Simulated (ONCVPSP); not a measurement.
**Nd: generating and testing an ONCV potential**

Aim: build the potential from the settings below, then test how well it stands in for the atom: other configurations, scattering, ghost states and the plane-wave cutoff that it needs.

Program: ONCVPSP 4.0.1. Reference atom: PBEsol, scalar-relativistic, spherical and spin-unpolarised. All values are calculated.

## Step 1: Settings

Typed settings, in words:

| Property | Result |
| --- | --- |
| element | neodymium (Nd, Z = 60) |
| type | optimised norm-conserving Vanderbilt (ONCV) |
| frozen core | [Kr] 4d10 4f3 |
| valence charge | 11 |
| reference configuration | 5s2 5p6 5d1 6s2 |
| partial waves | 5s+6s: rc 2.70 bohr, ncon 5, nbas 10, qcut 5.1 1/bohr, 2 projectors; 5p: rc 2.65 bohr, ncon 4, nbas 8, qcut 4.7 1/bohr, 2 projectors, debl 2.9 Ha; 5d: rc 2.55 bohr, ncon 4, nbas 8, qcut 3.6 1/bohr, 2 projectors, debl 2.5 Ha |
| local potential | polynomial inside 1.70 bohr (lpopt 5, dvloc0 0 Ha) |
| core correction | Teter function, fcfact 4.75, rcfact 1.6 |

An earlier all-electron run gives the scale for the radii.

All-electron outer shells of the reference configuration (PBEsol, scalar-relativistic, ld1.x):

```
shell  level (eV)  outermost node (bohr)  outermost maximum (bohr)
   5s      -43.72                   0.72                      1.31
   5p      -24.68                   0.77                      1.46
   4f       -6.94                      –                      0.65
   6s       -3.89                   1.74                      3.60
   5d       -2.94                   0.87                      2.08
   6p       -1.33                   2.07                      4.74
```

## Step 2: The generation run

The input, Nd.dat:

```
# ATOM AND REFERENCE CONFIGURATION
# atsym  z   nc   nv     iexc    psfile
  Nd 60.00   10    4  -116133      upf
#
#   n    l    f
    1    0    2.00
    2    0    2.00
    2    1    6.00
    3    0    2.00
    3    1    6.00
    3    2   10.00
    4    0    2.00
    4    1    6.00
    4    2   10.00
    4    3    3.00
    5    0    2.00
    5    1    6.00
    5    2    1.00
    6    0    2.00
#
# PSEUDOPOTENTIAL AND OPTIMIZATION
# lmax
    2
#
#   l,   rc,      ep,       ncon, nbas, qcut
    0    2.70    0.00    5   10    5.10
    1    2.65    0.00    4    8    4.70
    2    2.55    0.00    4    8    3.60
#
# LOCAL POTENTIAL
# lloc, lpopt,  rc(5),   dvloc0
    4    5    1.70    0.00
#
# VANDERBILT-KLEINMAN-BYLANDER PROJECTORs
# l, nproj, debl
    0    2    1.20
    1    2    2.90
    2    2    2.50
#
# MODEL CORE CHARGE
# icmod, fcfact, rcfact
    3    4.75    1.60
#
# LOG DERIVATIVE ANALYSIS
# epsh1, epsh2, depsh
   -3.00    5.00    0.02
#
# OUTPUT GRID
# rlmax, drl
    6.00    0.01
#
# TEST CONFIGURATIONS
# ncnf
    4
# nvcnf
#   n    l    f
    4
    5    0    2.00
    5    1    6.00
    5    2    1.00
    6    0    1.00
#
    4
    5    0    2.00
    5    1    6.00
    5    2    1.00
    6    0    0.00
#
    4
    5    0    2.00
    5    1    6.00
    5    2    0.00
    6    0    0.00
#
    5
    5    0    2.00
    5    1    6.00
    5    2    1.00
    6    0    1.00
    6    1    1.00
#
```

Command:

```bash
oncvpsp.x < Nd.dat > Nd.out
```

What the program wrote to Nd.out (without the consistency checks and plot data):

```text
ONCVPSP  (Optimized Norm-Conservinng Vanderbilt PSeudopotential)
scalar-relativistic version 4.0.1

#   n    l    f        energy (Ha)
    1    0    2.00    -1.5945734E+03
    2    0    2.00    -2.5812671E+02
    2    1    6.00    -2.3079759E+02
    3    0    2.00    -5.6213944E+01
    3    1    6.00    -4.7596796E+01
    3    2   10.00    -3.5635242E+01
    4    0    2.00    -1.1371198E+01
    4    1    6.00    -8.5427893E+00
    4    2   10.00    -4.5212016E+00
    4    3    3.00    -2.5515591E-01
    5    0    2.00    -1.6068302E+00
    5    1    6.00    -9.0686957E-01
    5    2    1.00    -1.0810948E-01
    6    0    2.00    -1.4310643E-01

Reference configufation results
  iterations    26
  all-electron total energy (Ha)   -9.62040019D+03

Begin loop to  construct optimized pseudo wave functions
and semi-local pseudopoentials for all angular momenta

Calculating optimized projector #   1

 for l=   0

    Fraction of norm inside rc  0.984936
    Optimizing pswf for qcut=   5.11 a_B^-1,  ecut=  13.04 Ha
    Residual kinetic energy error=  1.12D-06 Ha

    Energy error per electron        Cutoff
         Ha          eV             Ha
         0.01000     0.27211        5.49
         0.00100     0.02721        8.36
         0.00010     0.00272       10.22
         0.00001     0.00027       11.57

Calculating optimized projector #   2

 for l=   0

    Fraction of norm inside rc  0.126540
    Optimizing pswf for qcut=   5.11 a_B^-1,  ecut=  13.04 Ha
    Residual kinetic energy error=  1.31D-06 Ha

    Energy error per electron        Cutoff
         Ha          eV             Ha
         0.01000     0.27211        2.55
         0.00100     0.02721        7.70
         0.00010     0.00272       10.04
         0.00001     0.00027       11.59

   Wellstate for l =  1  n =  8
     eigenvalue =   1.9931
     asymptotic potential =   2.4931
     half-point radius =  5.1429

Calculating optimized projector #   1

 for l=   1

    Fraction of norm inside rc  0.934161
    Optimizing pswf for qcut=   4.69 a_B^-1,  ecut=  11.01 Ha
    Residual kinetic energy error=  3.83D-07 Ha

    Energy error per electron        Cutoff
         Ha          eV             Ha
         0.01000     0.27211        4.56
         0.00100     0.02721        6.04
         0.00010     0.00272        7.14
         0.00001     0.00027        8.32

Calculating optimized projector #   2

 for l=   1

    Fraction of norm inside rc  0.169294
    Optimizing pswf for qcut=   4.69 a_B^-1,  ecut=  11.01 Ha
    Residual kinetic energy error=  7.04D-05 Ha

    Energy error per electron        Cutoff
         Ha          eV             Ha
         0.01000     0.27211        4.90
         0.00100     0.02721        5.96
         0.00010     0.00272        9.56
         0.00001     0.00027       33.83

   Wellstate for l =  2  n =  7
     eigenvalue =   2.3919
     asymptotic potential =   2.8919
     half-point radius =  3.9659

Calculating optimized projector #   1

 for l=   2

    Fraction of norm inside rc  0.479111
    Optimizing pswf for qcut=   3.60 a_B^-1,  ecut=   6.49 Ha
    Residual kinetic energy error=  8.99D-04 Ha

    Energy error per electron        Cutoff
         Ha          eV             Ha
         0.01000     0.27211        4.72
         0.00100     0.02721        6.56
         0.00010     0.00272       19.21
         0.00001     0.00027       34.57

Calculating optimized projector #   2

 for l=   2

    Fraction of norm inside rc  0.239618
    Optimizing pswf for qcut=   3.60 a_B^-1,  ecut=   6.49 Ha
    Residual kinetic energy error=  1.58D-02 Ha

    Energy error per electron        Cutoff
         Ha          eV             Ha
         0.01000     0.27211        6.79
         0.00100     0.02721        9.89
         0.00010     0.00272       25.74
         0.00001     0.00027       42.64

Construct Vanderbilt / Kleinmman-Bylander projectors

B matrix Hermiticity error, ll=   0
   1   2    1.0748E-04

  Orthonormal projector coefficients  5.7214E+00  9.0780E-01

B matrix Hermiticity error, ll=   1
   1   2    2.2354E-04

  Orthonormal projector coefficients  3.9613E+00  6.6594E-01

B matrix Hermiticity error, ll=   2
   1   2   -1.4211E-04

  Orthonormal projector coefficients  4.2590E+00  1.0709E+00

Model core correction analysis
  based on d2Exc/dn_idn_j

d2excae - all-electron derivatives

   -2.543575D-02   -2.228873D-02   -8.864553D-03   -1.643668D-03
   -2.228877D-02   -2.231948D-02   -1.234625D-02   -2.755763D-03
   -8.864477D-03   -1.234601D-02   -1.766425D-02   -1.435074D-02
   -1.643571D-03   -2.755422D-03   -1.434572D-02   -2.426443D-02

d2excps - pseudofunction derivatives with no core correction

   -3.759883D-02   -2.896629D-02   -1.014469D-02   -2.761058D-03
   -2.896703D-02   -2.700295D-02   -1.361524D-02   -3.372074D-03
   -1.014474D-02   -1.361497D-02   -1.858634D-02   -1.463241D-02
   -2.761442D-03   -3.371765D-03   -1.462734D-02   -2.456617D-02

rms 2nd derivative error    4.107315E-03

rmatch, rhocmatch    1.1749    3.9452

Teter function model core charge with specified parameters

d2excps - pseudofunction derivatives with core correction

   -2.029751D-02   -1.779479D-02   -7.668413D-03   -1.600072D-03
   -1.779471D-02   -1.837920D-02   -1.128436D-02   -2.783710D-03
   -7.668189D-03   -1.128404D-02   -1.763467D-02   -1.453494D-02
   -1.599971D-03   -2.783433D-03   -1.452970D-02   -2.442141D-02

rms 2nd derivative error    2.339008E-03

Pseudoatom total energy  -34.905367

Diagnostic tests using Vanderbilt-Kleinman-Bylander pseudopotentials
  1 or more projectors used as specified by nproj input data

   l    rcore       rmatch      e in        delta e   norm test  slope test

   0   2.7147750   2.7972015  -1.6068302   0.0000006   1.0001173   1.0001058
   0   2.7147750   2.7972015  -0.1431064   0.0000004   1.0000158   1.0000127

   1   2.6505861   2.7310637  -0.9068696  -0.0000000   1.0000661   1.0000661
   1   2.6505861   2.7310637   1.9931304   0.0000094   1.0001361   1.0001361

   2   2.5571372   2.6347775  -0.1081095   0.0000004   1.0000232   1.0000267
   2   2.5571372   2.6347775   2.3918905   0.0000378   1.0001509   1.0001509

 Testing for bound ghosts
   n   l    E NL Schr. Eq   E Basis Diag.   E Cutoff

   1   0       -1.606830       -1.606829     61.16
   2   0       -0.143106       -0.135356     61.16

   2   1       -0.906870       -0.906869     43.34

   3   2       -0.108109       -0.105148     52.59

 Testing for highly-localized positive-energy ghosts
       l    <radius>/rc     E Basis Diag.   E Cutoff

       0        0.839943        2.696515     61.16  WARNING - GHOST(+)

Test configuration 0

   n   l     f        eae           eps        diff
   1   0  2.0000-1594.57336801
   2   0  2.0000 -258.12671372
   2   1  6.0000 -230.79758667
   3   0  2.0000  -56.21394439
   3   1  6.0000  -47.59679572
   3   2 10.0000  -35.63524178
   4   0  2.0000  -11.37119784
   4   1  6.0000   -8.54278932
   4   2 10.0000   -4.52120164
   4   3  3.0000   -0.25515591
   5   0  2.0000   -1.60683022   -1.60682966    5.64D-07
   5   1  6.0000   -0.90686957   -0.90686959   -2.28D-08
   5   2  1.0000   -0.10810948   -0.10810911    3.65D-07
   6   0  2.0000   -0.14310643   -0.14310602    4.08D-07

    Total energies and differences
      AE_ref= -9.62040019D+03  AE_tst= -9.62040019D+03  dif=  0.00D+00
      PS_ref= -3.49053670D+01  PS_tst= -3.49053670D+01  dif=  1.07D-13
      PSP excitation error= -1.07D-13

Test configuration 1

   n   l     f        eae           eps        diff
   1   0  2.0000-1594.79840817
   2   0  2.0000 -258.35073723
   2   1  6.0000 -231.02167244
   3   0  2.0000  -56.43770403
   3   1  6.0000  -47.82056192
   3   2 10.0000  -35.85899563
   4   0  2.0000  -11.59495588
   4   1  6.0000   -8.76654744
   4   2 10.0000   -4.74491480
   4   3  3.0000   -0.47852081
   5   0  2.0000   -1.83037415   -1.83198211   -1.61D-03
   5   1  6.0000   -1.12991677   -1.13077250   -8.56D-04
   5   2  1.0000   -0.31595719   -0.31608022   -1.23D-04
   6   0  1.0000   -0.32284586   -0.32294394   -9.81D-05

    Total energies and differences
      AE_ref= -9.62040019D+03  AE_tst= -9.62016881D+03  dif=  2.31D-01
      PS_ref= -3.49053670D+01  PS_tst= -3.46738842D+01  dif=  2.31D-01
      PSP excitation error= -9.78D-05

Test configuration 2

   n   l     f        eae           eps        diff
   1   0  2.0000-1595.06111756
   2   0  2.0000 -258.61193261
   2   1  6.0000 -231.28296538
   3   0  2.0000  -56.69824382
   3   1  6.0000  -48.08111440
   3   2 10.0000  -36.11956922
   4   0  2.0000  -11.85540909
   4   1  6.0000   -9.02700612
   4   2 10.0000   -5.00531717
   4   3  3.0000   -0.73803799
   5   0  2.0000   -2.08986937   -2.09442700   -4.56D-03
   5   1  6.0000   -1.38749312   -1.39006339   -2.57D-03
   5   2  1.0000   -0.55152667   -0.55205740   -5.31D-04

    Total energies and differences
      AE_ref= -9.62040019D+03  AE_tst= -9.61975036D+03  dif=  6.50D-01
      PS_ref= -3.49053670D+01  PS_tst= -3.42552252D+01  dif=  6.50D-01
      PSP excitation error= -3.07D-04

Test configuration 3

   n   l     f        eae           eps        diff
   1   0  2.0000-1595.46271288
   2   0  2.0000 -259.01627459
   2   1  6.0000 -231.68729606
   3   0  2.0000  -57.09855595
   3   1  6.0000  -48.48147034
   3   2 10.0000  -36.52064644
   4   0  2.0000  -12.25417228
   4   1  6.0000   -9.42587694
   4   2 10.0000   -5.40446257
   4   3  3.0000   -1.13310750
   5   0  2.0000   -2.48034646   -2.48985622   -9.51D-03
   5   1  6.0000   -1.76675943   -1.77463983   -7.88D-03

    Total energies and differences
      AE_ref= -9.62040019D+03  AE_tst= -9.61903534D+03  dif=  1.36D+00
      PS_ref= -3.49053670D+01  PS_tst= -3.35378948D+01  dif=  1.37D+00
      PSP excitation error= -2.62D-03

Test configuration 4

   n   l     f        eae           eps        diff
   1   0  2.0000-1594.61758929
   2   0  2.0000 -258.17057786
   2   1  6.0000 -230.84143889
   3   0  2.0000  -56.25777390
   3   1  6.0000  -47.64062311
   3   2 10.0000  -35.67906796
   4   0  2.0000  -11.41513067
   4   1  6.0000   -8.58672553
   4   2 10.0000   -4.56512760
   4   3  3.0000   -0.29891840
   5   0  2.0000   -1.65100504   -1.65177109   -7.66D-04
   5   1  6.0000   -0.95043976   -0.95066930   -2.30D-04
   5   2  1.0000   -0.14275241   -0.14261600    1.36D-04
   6   0  1.0000   -0.16738413   -0.16733334    5.08D-05
   6   1  1.0000   -0.06925956   -0.06936720   -1.08D-04

    Total energies and differences
      AE_ref= -9.62040019D+03  AE_tst= -9.62030395D+03  dif=  9.62D-02
      PS_ref= -3.49053670D+01  PS_tst= -3.48092755D+01  dif=  9.61D-02
      PSP excitation error=  1.51D-04
```

Run time: 6.2 s. Hardware: 1 thread, shared host.

Partial waves on a coarse radial grid (AE all-electron, PS pseudo):

```
r (bohr)    5p AE   5p PS
   0.135   0.1783  0.0194
   0.270   0.1308  0.0757
   0.405  -0.3494  0.1630
   0.540  -0.4509  0.2726
   0.675  -0.2268  0.3940
   0.810   0.1080  0.5159
   0.945   0.4187  0.6279
   1.080   0.6526  0.7212
   1.215   0.8020  0.7898
   1.350   0.8778  0.8305
   1.485   0.8967  0.8432
   1.620   0.8752  0.8301
   1.755   0.8274  0.7956
   1.890   0.7640  0.7449
   2.025   0.6932  0.6834
   2.160   0.6204  0.6164
   2.295   0.5494  0.5482
   2.430   0.4825  0.4823
   2.565   0.4209  0.4208
   2.700   0.3652  0.3651
   2.835   0.3155  0.3155
   2.970   0.2716  0.2716
   3.105   0.2332  0.2332
   3.240   0.1997  0.1997
   3.375   0.1707  0.1707
   3.510   0.1456  0.1456
```

Densities times 4π (e/bohr³); a dash where the program caps the true core:

```
r (bohr)  pseudo valence  true core  model core
   0.135            1.75          –       18.44
   0.405            2.65          –       16.17
   0.675           3.729          –        12.4
   0.945           4.177      16.34       8.254
   1.215           3.724      3.114       4.709
   1.485           2.721     0.7238       2.256
   1.755           1.695     0.2217      0.8777
   2.025          0.9474    0.08438      0.2609
   2.295          0.5113    0.03654     0.05203
   2.565          0.2885    0.01704    0.004693
   2.835          0.1788   0.008346   5.959e-06
   3.105           0.122   0.004243   0.0003936
   3.375         0.08933   0.002224   0.0001942
```

## Step 3: The configuration tests of the same run

The tests as a table, with energies relative to 5s2 5p6 5d1 6s2.

```csv
valence configuration,charge,ΔE all-electron (eV),error AE − PS (meV)
5s2 5p6 5d1 6s1,+1,6.296,-2.7
5s2 5p6 5d1 6s0,+2,17.683,-8.4
5s2 5p6 5d0 6s0,+3,37.140,-71
5s2 5p6 5d1 6s1 6p1,0,2.619,+4.1
```

## Step 4: Does it scatter like the atom?

Taken from the files of the generation run. The phase is arctan(r·R′/R) of the radial function R, unwrapped, with energies in Ha. A pole is an energy at which the radial function vanishes at the test radius. The pseudo phase is shifted by a multiple of π to meet the all-electron one at the reference energy. Levels narrower than the energy grid can be missing from the poles. The last column is the largest difference on the grid between −0.5 and +0.5 Ha.

| channel | radius (bohr) | reference (Ha) | poles AE | poles PS | window around the reference with phases within 0.05 rad (Ha) | largest difference near zero (rad) |
| --- | --- | --- | --- | --- | --- | --- |
| s | 2.75 | -0.14 | -1.54, 1.84 | -1.54, 1.76, 2.78 | below 2.2 | 0.001 |
| p | 2.68 | -0.91 | -0.72, 2.78 | -0.72, 2.77 | below 3.9 | 0.008 |
| d | 2.59 | -0.11 | 0.58, 4.47 | 0.58, 4.47 | the whole range | 0.000 |

Phases (rad) along the scan:

```
E (Ha)    p AE    p PS    s AE     s PS
 -2.98   1.366   1.366   1.363    1.363
 -2.54   1.337   1.336   1.328    1.328
 -2.10   1.289   1.288   1.248    1.248
 -1.66   1.185   1.185  -0.937   -0.937
 -1.22   0.611   0.609  -1.797   -1.797
 -0.78  -1.515  -1.515  -1.960   -1.960
 -0.34  -1.777  -1.778  -2.312   -2.312
  0.10  -2.011  -2.015  -3.552   -3.552
  0.54  -2.731  -2.748  -4.337   -4.338
  0.98  -4.077  -4.084  -4.551   -4.553
  1.42  -4.452  -4.452  -4.650   -4.655
  1.86  -4.584  -4.584  -4.715   -4.729
  2.30  -4.656  -4.657  -4.771   -4.856
  2.74  -4.708  -4.709  -4.837   -7.838
  3.18  -4.753  -4.758  -4.949   -7.959
  3.62  -4.804  -4.821  -5.296   -8.090
  4.06  -4.877  -4.956  -6.968   -8.529
  4.50  -5.035  -6.263  -7.557  -10.322
  4.94  -5.772  -7.666  -7.695  -10.746
```

## Step 5: Plane-wave cutoff and ghosts

Read off the output, the cutoffs (Ha) at which the residual kinetic energy of the hardest occupied pseudo-wave falls to 1 and 0.1 mHa per electron: 8.4 Ha and 19 Ha.

The program's own ghost test: no bound ghost flagged; GHOST(+) flagged for s at 73.4 eV.

Cutoff (Ha) at which the first wave of each channel reaches a given error (Ha per electron):

```
  error     s    p     d
1.0e-02   5.5  4.6   4.7
3.2e-03   7.1  5.3   5.5
1.0e-03   8.4  6.0   6.6
3.2e-04   9.3  6.6   8.5
1.0e-04  10.2  7.1  19.2
3.2e-05  10.9  7.7  31.3
1.0e-05  11.6  8.3  34.6
```

## Step 6: Summary of results

| quantity | value |
| --- | --- |
| cutoffs for 1 and 0.1 mHa per electron, occupied waves | 8.4 Ha and 19 Ha |
| bound ghosts | none found |
| GHOST(+) flags | s at 73 eV |
| largest test error (AE − PS) | -71 meV, for 5s2 5p6 5d0 6s0 |
| largest phase difference near zero energy, channels read | 0.008 rad |
| rms error of d²Exc/dn², without and with the model core | 4.11 and 2.34 mHa |

What this shows: The worst unpolarised test, 5s2 5p6 5d0 6s0, is off by 71 meV on 37.1 eV; by total energies transferability rates as fair. By its cutoff, 8.4 Ha for the looser tolerance, it is soft on the atom at that tolerance. No bound ghost shows below the valence levels. Near zero energy the phases of the channels with partial waves agree within 0.008 rad. The program also flags highly localised states, GHOST(+) (s). 
